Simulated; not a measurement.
**Zr (sc type): how the settings move a single-point run**

How sensitive is a single-point run of Zr (sc type) to its settings? A reference run comes first, then one run with altered input.

Computed with an electronic-structure code (reference: DFT, PBEsol, all-electron PAW with datasets made for the crystal, scalar-relativistic, unless a step's input says otherwise).

## Step 1: The structure to begin with

Symmetry: Pm-3m, No. 221, cubic system. The conventional cell has a = 2.526 Å, b = 2.526 Å, c = 2.526 Å, α = 90.00°, β = 90.00°, γ = 90.00°. Around Zr (site symmetry m-3m) lie 6 Zr at 2.53 Å.

Structure file:

```cif
data_structure
_symmetry_space_group_name_H-M 'Pm-3m'
_symmetry_Int_Tables_number 221
_cell_length_a 2.5259
_cell_length_b 2.5259
_cell_length_c 2.5259
_cell_angle_alpha 90.000
_cell_angle_beta 90.000
_cell_angle_gamma 90.000
_cell_volume 16.12
loop_
_atom_site_label
_atom_site_type_symbol
_atom_site_symmetry_multiplicity
_atom_site_Wyckoff_symbol
_atom_site_fract_x
_atom_site_fract_y
_atom_site_fract_z
_atom_site_occupancy
Zr1 Zr 1 a 0.00000 0.00000 0.00000 1
```

## Step 2: The reference run

The input, input.yaml:

```yaml
crystal:
  lattice:
    - [2.5258981026, 0.0, 0.0]
    - [0.0, 2.5258981026, 0.0]
    - [0.0, 0.0, 2.5258981026]
  atoms:
    - { symbol: Zr, position: [0.0, 0.0, 0.0] }
kpoints:
  mp_grid: { grid: [13, 13, 13] }
scf:
  occupations: { method: fermi_dirac, width: 0.1 }
hamiltonian:
  xc: pbesol
  pseudopotentials: { kind: all_electron, datasets: crystal }
output:
  forces: true
  stress: true
  eigenvalues: true
```

The run is started by

```sh
$ dft run input.yaml --threads 1 --pin off --max-ram 2048MiB --backend cpu --events-out ev --progress --plain --runs-dir out
```

The main lines of its log:

```text
[...]
Basis set: ecut = 280 eV, 171 PW (Γ), exchange–correlation on 30×30×30 points (8 copies of the dense FFT grid, shifted against one another)
[...]
k-points: 84 of 2197
[...]
SCF iter   1: F=—  HF=-97870.067953 eV  |F-HF|=—  |Δ(HF+E_count)|=         —  Δρ=3.50e-2  dr2=1.02e-1  ethr=8.17e-4  ⟨swp⟩=3.3  Hψ=5139  notcnv=0
preconditioner: auto → none  [metal: Δε(μ)=0.021 eV  Ē_g=23.233 eV  σ=0.100 eV  W_gap=0.05  n_scr=6 (ndim 8)  ℏωp=29.3 eV  f_vac=0.000  D(μ)=1.07/eV (n_scr^D=6)  sad-step TF]
SCF iter   2: F=—  HF=-97870.082595 eV  |F-HF|=—  |Δ(HF+E_count)|=   1.46e-2  Δρ=1.87e-2  dr2=2.64e-2  ethr=8.17e-4  ⟨swp⟩=2.0  Hψ=1846  notcnv=0
[...]
SCF iter   6: F=—  HF=-97870.094533 eV  |F-HF|=—  |Δ(HF+E_count)|=   5.57e-6  Δρ=2.29e-5  dr2=7.44e-8  ethr=1.68e-8  ⟨swp⟩=3.0  Hψ=1839  notcnv=0
SCF iter   7: F=-97870.094533 eV  HF=-97870.094533 eV  |F-HF|=5.82e-11  |Δ(HF+E_count)|=   4.46e-8  Δρ=1.85e-6  dr2=2.22e-10  ethr=6.20e-10  ⟨swp⟩=3.0  Hψ=1692  notcnv=0
[...]
SCF converged after 7 iterations
Free energy (F): -97870.094531 eV
[...]
E sigma→0 (E₀):  -97870.077391 eV
[...]
Fermi energy:    23.085836 eV
[...]
  P = ⅓ Tr σ = 56.9149 GPa (569.149 kbar)
[...]
```

Run time: 4.1 s. Hardware: 1 thread of Arm Neoverse V1, shared host; peak memory 0.31 GiB.

## Step 3: Variant: occupations.method tetrahedron, width left out

input.yaml: that of step 2 with these lines changed.

```diff
@@ -10,3 +10,3 @@
 scf:
-  occupations: { method: fermi_dirac, width: 0.1 }
+  occupations: { method: tetrahedron }
 hamiltonian:
```

The run is started by

```sh
$ dft run input.yaml --threads 1 --pin off --max-ram 2048MiB --backend cpu --events-out ev --progress --plain --runs-dir out
```

Standard output (excerpt; [...] marks lines left out):

```text
Warning: output.forces, output.stress, relax.cell or npt_langevin: where a Kohn–Sham band that disperses or a degenerate level is filled in part under the method tetrahedron, the forces or the stress that this run publishes need not agree with its energy (scf.occupations.method in the [...]
Pseudopotentials: kind: all_electron
Pseudopotential: Zr, paw, valence charge 12, recommended cutoff 280 eV (normal), Koelling and Harmon's equation, gaussian nucleus
Functional definition: PBEsol
[...]
davidson cushion auto → on  (no smearing: the cushion is to keep the highest requested band from converging to the state above it; pin scf.eigensolver.cushion to override)
Crystal: 1 atoms, lattice volume = 16.116 Å³
Basis set: ecut = 280 eV, 171 PW (Γ), exchange–correlation on 30×30×30 points (8 copies of the dense FFT grid, shifted against one another)
Bands: 10, of which v1, the nominal top of the filled ones, is band 6 counted from 1 (5 counted from 0)
Symmetry: 48 space group operations
Space group: Pm-3m (ITA 221), of the structure as read, at distance tolerance 2.5e-5 Å
k-points: 84 of 2197
[...]
SCF iter   1: F=—  HF=-97870.052183 eV  |F-HF|=—  |Δ(HF+E_count)|=         —  Δρ=3.60e-2  dr2=1.05e-1  ethr=8.40e-4  ⟨swp⟩=2.7  Hψ=5142  notcnv=0
[...]
SCF iter   7: F=-97870.078825 eV  HF=-97870.078825 eV  |F-HF|=3.97e-9  |Δ(HF+E_count)|=   8.80e-7  Δρ=5.18e-6  dr2=1.16e-9  ethr=3.87e-10  ⟨swp⟩=2.9  Hψ=2188  notcnv=0
[...]
SCF converged after 7 iterations
Stability not checked: this state was not tested for a lower state beside it, because cold or Methfessel-Paxton smearing, or corrected tetrahedra, fill the levels in a way that the test cannot read (fill_not_monotonic; see scf.lower_state_search)
Free energy (F): -97870.078822 eV
[...]
E sigma→0 (E₀):  -97870.078822 eV
Entropy (-TS):   -0.000019 eV (-0.019 meV/atom)
Past the cutoff: the bands carry plane waves up to 1.75 times it, of which those up to 1.5 times it add -0.000253 eV an atom, each by itself; the spheres take 0.000241 eV an atom off the energy for waves past 1.75 times it
By the cutoff:   a pressure is off by up to 0.007 GPa (1.2 times the spheres' own share and the shells' term, over an atom's volume, and 0.004 GPa: a bound that held against runs at twice the plane waves)
Past the cutoffs: a stress includes 0.0024 GPa for waves and charges beyond them, in addition to the slope of what the spheres take
In the spheres:  the bands' charges fall short by 3.7e-8 e at most (sound up to 1e-3)
Fermi energy:    23.087794 eV
[...]
  The terms above E_closure are by the made datasets' own strengths, without shells solved beside the bands.
--- Forces (eV/Å), atoms counted from 1 ---
  atom   1  Zr     0.00000000     0.00000000    -0.00000000
[...]
--- Stress (GPa, compression-positive) ---
       56.831751       0.000000       0.000000
       -0.000000      56.831751       0.000000
        0.000000       0.000000      56.831751
  P = ⅓ Tr σ = 56.8318 GPa (568.318 kbar)
--- Band table (eV; the first three rows and the last of 84) ---
  k-point 0: bands = ["-25.6365", "-1.6953", "-1.6953", "-1.6953", "17.7788", "19.8879", "19.8879", "31.7433"]
[...]
```

It took 4.2 s on 1 thread of Arm Neoverse V1, shared host; peak memory 0.3 GiB.

Changing the smearing moves the energy by -1.4 meV/atom (σ→0 values).

## Step 4: Side by side

| run | ending | energy change | pressure (GPa) | gap (eV) | force (eV/Å) | cycles | time |
| --- | --- | --- | --- | --- | --- | --- | --- |
| reference | converged | 0 | 56.9 | 0.00 | 0.00 | 7 | 4.1 s |
| 1: occupations.method tetrahedron, width left out | converged | -1.4 meV/atom (σ→0) | 56.8 | 0.00 | 0.00 | 7 | 4.2 s |

Residual by cycle in the longest SCF loop of each run; runs are numbered as in the table. The quantity is the density residual dr2, in eV.

```
cycle  reference   run 1
    1      0.102   0.105
    2     0.0264   0.028
    3     1.3e-4  1.0e-4
    4     1.9e-5  2.5e-5
    5     2.0e-6  7.6e-6
    6     7.4e-8  4.6e-8
    7    2.2e-10  1.2e-9
```

What this shows: Changing the smearing moves the energy by -1.4 meV/atom (σ→0 values). The structure is not at rest: the sound run finds 57 GPa, so these are no properties of the relaxed crystal. 
